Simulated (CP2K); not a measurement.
# C3H9AlO (SMILES [CH3][Al]([CH3])[CH2]O): GFN2-xTB

What is the energy change on altering one bond length of C3H9AlO at GFN2-xTB? 

Program for the calculation: CP2K 2026.2.

1 further run of the same task is left out (set aside as unsound or not needed).

### Step 1. The system as given

C3H9AlO: 14 atoms, total charge 0, spin state singlet. As SMILES, `[CH3][Al]([CH3])[CH2]O`. Geometry: a rough force-field guess. This is one conformer, not always the lowest.

Bond lengths: C1–Al2 1.926 Å, Al2–C3 1.961 Å, Al2–C4 2.018 Å, C4–O5 1.453 Å, C1–H6 1.116 Å, C1–H7 1.153 Å, C1–H8 1.091 Å, C3–H9 1.114 Å, C3–H10 1.117 Å, C3–H11 1.132 Å, C4–H12 1.111 Å, C4–H13 1.012 Å, O5–H14 1.008 Å. Some angles: C1–Al2–C3 119.0°, C1–Al2–C4 122.3°, C3–Al2–C4 118.7°, Al2–C4–O5 108.0°, Al2–C1–H6 113.8°, Al2–C1–H7 110.2°, Al2–C1–H8 111.8°, Al2–C3–H9 112.3°, Al2–C3–H10 112.4°, Al2–C3–H11 111.2°.

### Step 2. Energy and gradient at GFN2-xTB

Input file molecule.xyz:

```xyz
14

C     -1.537500     1.017500     0.523300
Al     0.087700     0.034400     0.202600
C      1.232700    -0.433000     1.725000
C      0.668600    -0.511200    -1.651100
O     -0.351200    -0.072300    -2.588500
H     -1.693500     1.294100     1.592900
H     -1.517600     2.017600    -0.050800
H     -2.414000     0.480200     0.157900
H      2.148300    -0.985300     1.412400
H      0.699400    -1.056100     2.483200
H      1.597200     0.494200     2.261600
H      0.708600    -1.621300    -1.678800
H      1.530800    -0.045600    -1.903600
H     -1.172300    -0.642400    -2.457300
```

Input file calc.inp:

```
&GLOBAL
    PROJECT_NAME calc
    RUN_TYPE ENERGY_FORCE
    PRINT_LEVEL MEDIUM
&END GLOBAL
&FORCE_EVAL
    METHOD QS
    &DFT
        &QS
            METHOD XTB
            EPS_DEFAULT 1.0E-10
            &XTB
                GFN_TYPE TBLITE
                &TBLITE
                    METHOD GFN2
                &END TBLITE
                CHECK_ATOMIC_CHARGES F
            &END XTB
        &END QS
        &POISSON
            PERIODIC NONE
            POISSON_SOLVER ANALYTIC
        &END POISSON
        &SCF
            SCF_GUESS ATOMIC
            EPS_SCF 1.0E-06
            MAX_SCF 150
            ADDED_MOS 4
            &DIAGONALIZATION
                ALGORITHM STANDARD
            &END DIAGONALIZATION
            &MIXING
                METHOD DIRECT_P_MIXING
                ALPHA 0.4
            &END MIXING
        &END SCF
        &PRINT
            &MOMENTS
                PERIODIC F
                REFERENCE COM
                MAX_MOMENT 1
            &END MOMENTS
            &MO ON
                ENERGIES T
                OCCUPATION_NUMBERS T
                NDIGITS 6
                &EACH
                    QS_SCF 0
                &END EACH
                ADD_LAST NUMERIC
            &END MO
            &HIRSHFELD OFF
            &END HIRSHFELD
        &END PRINT
    &END DFT
    &SUBSYS
        &CELL
            ABC 20.6 19.6 21.1
            PERIODIC NONE
        &END CELL
        &TOPOLOGY
            COORD_FILE_NAME molecule.xyz
            COORD_FILE_FORMAT XYZ
            &CENTER_COORDINATES
            &END CENTER_COORDINATES
        &END TOPOLOGY
    &END SUBSYS
    &PRINT
        &FORCES ON
        &END FORCES
    &END PRINT
&END FORCE_EVAL
```

Launch:

```bash
$ OMP_NUM_THREADS=1 cp2k.psmp -i calc.inp -o calc.out
```

What it wrote:

```text
CP2K| version string:                                       CP2K version 2026.2
[...]
 GLOBAL| Method name                                                        CP2K
[...]
 GLOBAL| Run type                                                   ENERGY_FORCE
[...]
                             - Atoms:                                         14
[...]
                             - Spherical basis functions:                     34
[...]
 Number of electrons:                                                         30
[...]
  *** SCF run converged in    17 steps ***
[...]
  Fermi energy:                                                -0.23442529773488
[...]
 TB_DIPOLE| Moment [Debye]         -0.54098622      -0.72178380       1.24477770
 TB_DIPOLE| Derivative [a.u.]       0.00000000       0.00000000       0.00000000
[...]
 ENERGY| Total FORCE_EVAL ( QS ) energy [hartree]            -16.064068091817234
 FORCES| Atomic forces [hartree/bohr]
 FORCES|   Atom     x               y               z               |f|
 FORCES|      1 -1.09677411E-02  3.42437404E-02 -3.92869395E-03   3.61712557E-02
 FORCES|      2  8.78607385E-03 -1.40004988E-03  3.22690200E-03   9.46404406E-03
 FORCES|      3  1.35742919E-02  1.41813621E-03  1.44371693E-02   1.98671681E-02
 FORCES|      4 -6.53876845E-02 -3.02694956E-02  2.59444567E-02   7.65826774E-02
 FORCES|      5 -2.48584979E-02 -1.75547465E-02  2.01593209E-03   3.04988200E-02
 FORCES|      6  8.58266442E-05 -5.08215439E-03 -1.23192592E-02   1.33266578E-02
 FORCES|      7 -2.81695486E-03 -2.28846053E-02  1.24644798E-02   2.62107544E-02
 FORCES|      8 -5.06528953E-03  2.67525927E-03  1.91097757E-03   6.03870892E-03
 FORCES|      9 -8.07281627E-03  3.69402681E-03  5.70329550E-03   1.05519560E-02
 FORCES|     10  8.59385034E-03  7.94784981E-03 -7.95868926E-03   1.41549749E-02
 FORCES|     11 -6.89397947E-03 -1.69574285E-02 -7.51231122E-03   1.97867671E-02
 FORCES|     12  1.16172312E-02  4.80725501E-03 -7.75565817E-03   1.47722712E-02
 FORCES|     13  5.32576819E-02  1.89248403E-02 -2.31190399E-02   6.10657045E-02
[...]
```

It took 1.1 s on 1 thread of Intel Xeon 6975P-C (Granite Rapids), shared host; peak memory 0.19 GiB.

### Step 3. The distorted shape

Input file molecule.xyz:

```xyz
14

C     -1.549439     0.417474     0.867740
Al     0.075761    -0.565626     0.547040
C      1.220761    -1.033026     2.069440
C      0.656661    -1.111226    -1.306660
O     -0.363139    -0.672326    -2.244060
H     -1.705439     0.694074     1.937340
H     -1.517600     2.017600    -0.050800
H     -2.425939    -0.119826     0.502340
H      2.136361    -1.585326     1.756840
H      0.687461    -1.656126     2.827640
H      1.585261    -0.105826     2.606040
H      0.696661    -2.221326    -1.334360
H      1.518861    -0.645626    -1.559160
H     -1.184239    -1.242426    -2.112860
```

Input file molecule.inp:

```
&GLOBAL
  PROJECT molecule
  RUN_TYPE ENERGY_FORCE
  PRINT_LEVEL MEDIUM
&END

&FORCE_EVAL
  METHOD QUICKSTEP
  &DFT
    ! Quickstep
    &QS
      METHOD XTB
      EPS_DEFAULT 1.0E-10
      &XTB
        GFN_TYPE TBLITE
        &TBLITE
          METHOD GFN2
        &END
        CHECK_ATOMIC_CHARGES F
      &END
    &END
    ! no periodic images
    &POISSON
      PERIODIC NONE
      POISSON_SOLVER ANALYTIC
    &END
    &SCF
      SCF_GUESS ATOMIC
      EPS_SCF 1.0E-06
      MAX_SCF 150
      ADDED_MOS 4
      &DIAGONALIZATION
        ALGORITHM STANDARD
      &END
      &MIXING
        METHOD DIRECT_P_MIXING
        ALPHA 0.4
      &END
    &END
    ! extra output
    &PRINT
      &MOMENTS
        PERIODIC F
        REFERENCE COM
        MAX_MOMENT 1
      &END
      &MO ON
        ENERGIES T
        OCCUPATION_NUMBERS T
        NDIGITS 6
        &EACH
          QS_SCF 0
        &END
        ADD_LAST NUMERIC
      &END
      &HIRSHFELD OFF
      &END
    &END
  &END
  ! atoms, cell and kinds
  &SUBSYS
    ! vacuum box
    &CELL
      ABC 20.6 20.2 21.1
      PERIODIC NONE
    &END
    &TOPOLOGY
      COORD_FILE_NAME molecule.xyz
      COORD_FILE_FORMAT XYZ
      &CENTER_COORDINATES
      &END
    &END
  &END
  ! extra output
  &PRINT
    &FORCES ON
    &END
  &END
&END
```

Launch:

```bash
$ OMP_NUM_THREADS=1 cp2k.psmp -i molecule.inp > molecule.out 2>&1
```

What it wrote:

```text
CP2K| version string:                                       CP2K version 2026.2
[...]
 GLOBAL| Method name                                                        CP2K
[...]
 GLOBAL| Run type                                                   ENERGY_FORCE
[...]
                             - Atoms:                                         14
[...]
                             - Spherical basis functions:                     34
[...]
 Number of electrons:                                                         30
[...]
  *** SCF run converged in    17 steps ***
[...]
  Fermi energy:                                                -0.29335228686631
[...]
 TB_DIPOLE| Moment [Debye]         -0.32937469      -1.44891566       1.69011526
 TB_DIPOLE| Derivative [a.u.]       0.00000000       0.00000000       0.00000000
[...]
 ENERGY| Total FORCE_EVAL ( QS ) energy [hartree]            -15.977552721818205
 FORCES| Atomic forces [hartree/bohr]
 FORCES|   Atom     x               y               z               |f|
 FORCES|      1 -6.11598946E-03  4.30283322E-02 -1.13503985E-02   4.49185290E-02
 FORCES|      2  5.68144259E-03  1.20584819E-02 -2.68332070E-03   1.35972786E-02
 FORCES|      3  1.33607552E-02 -1.26300210E-04  1.56177098E-02   2.05533109E-02
 FORCES|      4 -6.63057145E-02 -3.14967089E-02  2.49036674E-02   7.75156958E-02
 FORCES|      5 -2.33489927E-02 -1.86133982E-02  3.74399233E-03   3.00940448E-02
 FORCES|      6 -7.88593178E-04  3.72067151E-03 -1.67148243E-02   1.71420719E-02
 FORCES|      7 -2.46639777E-03 -5.81881206E-02  3.27470509E-02   6.68154910E-02
 FORCES|      8 -6.01628492E-03  1.11060494E-02 -2.52419470E-03   1.28806668E-02
 FORCES|      9 -7.77049688E-03  3.45829226E-03  5.56259274E-03   1.01628168E-02
 FORCES|     10  8.78781072E-03  7.43516829E-03 -7.15587503E-03   1.35541098E-02
 FORCES|     11 -7.56134699E-03 -1.67293116E-02 -8.24863006E-03   2.01266920E-02
 FORCES|     12  1.17620064E-02  4.41439009E-03 -8.38481431E-03   1.51041963E-02
 FORCES|     13  5.26811706E-02  1.90782678E-02 -2.23033671E-02   6.03052752E-02
[...]
```

Wall time 1.1 s (1 thread of Intel Xeon 6975P-C (Granite Rapids), shared host); peak memory 0.19 GiB.

### Step 4. What came out

Level: GFN2-xTB.

| quantity | value |
| --- | --- |
| first shape: total energy | -16.06407 Eh |
| first shape: dipole moment (from atomic charges alone) | 1.54 D |
| first shape: HOMO energy | -9.43 eV |
| first shape: LUMO energy | -5.48 eV |
| first shape: HOMO–LUMO gap | 3.95 eV |
| first shape: largest force on an atom | 3.938 eV/Å |
| distorted shape: total energy | -15.97755 Eh |
| distorted shape: dipole moment (from atomic charges alone) | 2.25 D |
| distorted shape: HOMO energy | -9.48 eV |
| distorted shape: LUMO energy | -7.09 eV |
| distorted shape: HOMO–LUMO gap | 2.39 eV |
| distorted shape: largest force on an atom | 3.986 eV/Å |
| energy change with the C1–H7 bond stretched from 1.153 to 1.845 Å | 2.354 eV |

In words: With the C1–H7 bond stretched from 1.153 to 1.845 Å the energy rises by 2.35 eV (54 kcal/mol). The first shape isn't relaxed at this level, so the change isn't measured from a minimum. The largest force (first shape) is 3.94 eV/Å: the shape isn't a stationary point for this species at this level. The dipole (first shape) comes from point charges on the atoms alone, without atomic dipoles, so it is partial. The dipole (distorted shape) comes from point charges on the atoms alone, without atomic dipoles, so it is partial.
